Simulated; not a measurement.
# H₆N₂OSi: search for a transition state

Aim: find the saddle point of a 1,2-elimination that is to form H2–H4 and break Si1–H2, O3–H4, prove it by its vibrations, and relax downhill on both sides to see what it joins.

The runs use an electronic-structure code, Gaussian basis; PBE0-D4, def2-SVP first, then def2-TZVP.

114 further runs of the same task are left out: 114 set aside as unsound or not needed. Runs told in other sessions of the task aren't counted.

## 1. The starting structure

The guess: 10 atoms, charge 0, spin multiplicity 1.

Atoms are counted from 1 here; the program's logs count them from 0.

Bond lengths: Si1–O3 1.556 Å, Si1–N5 1.698 Å, Si1–N6 1.698 Å, N5–H7 1.004 Å, N5–H8 1.004 Å, N6–H9 1.005 Å, N6–H10 1.004 Å. Angles: O3–Si1–N5 123.3°, O3–Si1–N6 123.2°, N5–Si1–N6 108.4°, Si1–N5–H7 123.0°, Si1–N5–H8 119.9°, H7–N5–H8 112.1°, Si1–N6–H9 119.9°, Si1–N6–H10 123.1°, H9–N6–H10 112.2°.

As a file:

```
Si   -0.1423    0.2592   -0.2183
H     0.6510   -1.0624   -1.5936
O    -0.4784    0.9141   -1.5888
H     0.1282   -0.1212   -2.0877
N     1.0984    0.8138    0.7996
N    -1.2926   -0.5526    0.7302
H     1.3610    0.3449    1.6476
H     1.8522    1.3573    0.4189
H    -2.1125   -0.9410    0.2986
H    -1.0650   -1.0122    1.5935
```

Distances that are to change: H2–H4 1.18 Å, Si1–H2 2.07 Å, O3–H4 1.30 Å.

## 2. Constrained relaxation of the guess

Contents of hold/in.yaml:

```yaml
crystal:
  periodic: [false, false, false]
  atoms:
    - {symbol: Si, position_ang: [-0.142300, 0.259200, -0.218300]}
    - {symbol: H, position_ang: [0.651000, -1.062400, -1.593600]}
    - {symbol: O, position_ang: [-0.478400, 0.914100, -1.588800]}
    - {symbol: H, position_ang: [0.128200, -0.121200, -2.087700]}
    - {symbol: N, position_ang: [1.098400, 0.813800, 0.799600]}
    - {symbol: N, position_ang: [-1.292600, -0.552600, 0.730200]}
    - {symbol: H, position_ang: [1.361000, 0.344900, 1.647600]}
    - {symbol: H, position_ang: [1.852200, 1.357300, 0.418900]}
    - {symbol: H, position_ang: [-2.112500, -0.941000, 0.298600]}
    - {symbol: H, position_ang: [-1.065000, -1.012200, 1.593500]}
basis:
  gaussian: {orbitals: def2-SVP}
hamiltonian: {xc: pbe0, dispersion: d4}
relax: {f_tol: 0.04, max_steps: 150, escape_saddle: false, constraints: [{distance: [1, 3]}, {distance: [0, 1]}, {distance: [2, 3]}]}
```

Launch:

```bash
> dft run in.yaml --threads 4 --pin off --events-out ev --progress --plain --max-ram 9574MiB
```

The runs that follow: Force constants to start from; Saddle search in the small basis; Saddle search in triple zeta; Checking the order of the point; Relaxing after a step of 0.30 Å one way along the mode; Relaxing after a step of 0.30 Å the other way along the mode.

**Question.** What will these runs give? Wanted: imaginary mode; barrier from the start side; barrier from the end side; energy of the step; pairs that change; zero-point energy at the saddle.

The runs gave:

| quantity | value |
| --- | --- |
| imaginary mode | 1218i cm⁻¹ |
| barrier from the start side | 222.7 kJ/mol |
| barrier from the end side | 66.7 kJ/mol |
| energy of the step | +156.0 kJ/mol |
| pairs that change | H2–H4 formed, Si1–H2 broken, O3–H4 broken |
| zero-point energy at the saddle | 1.909 eV |

The point has a single imaginary mode (1218i cm⁻¹), as a transition state must. Going downhill both ways gives the intended start and end. At PBE0-D4/def2-TZVP the electronic barrier is 222.7 kJ/mol, about 90 kT at 298 K, and the step runs 156.0 kJ/mol uphill. The barrier is thin enough for tunnelling; the leading (Wigner) term alone is a factor of 2.4 at 298 K. A step off the saddle overshot and began above it in energy, so the link to its end is likely but not proven. The ends are the nearest minima, not always the lowest complexes.

Time and hardware: 122 of the runs behind this (inputs of 2 to 10 atoms) took 0.1 to 73 s of wall time each (median 1.8 s), on 4 threads of Arm Neoverse V1. Of these: PBE0-D4/def2-SVP (5 runs, 10 atoms), 0.6 to 37 s each; PBE0-D4/def2-TZVP relaxation (2 runs, 2 to 8 atoms), 0.15 to 8 s each; PBE0-D4/def2-TZVP (2 runs, 10 atoms), 38 to 58 s each; PBE0-D4/def2-TZVP vibrational analysis (5 runs, 2 to 10 atoms), 0.2 to 73 s each. This isn't a like-for-like benchmark. The hosts were shared with other jobs. The program was a development build.
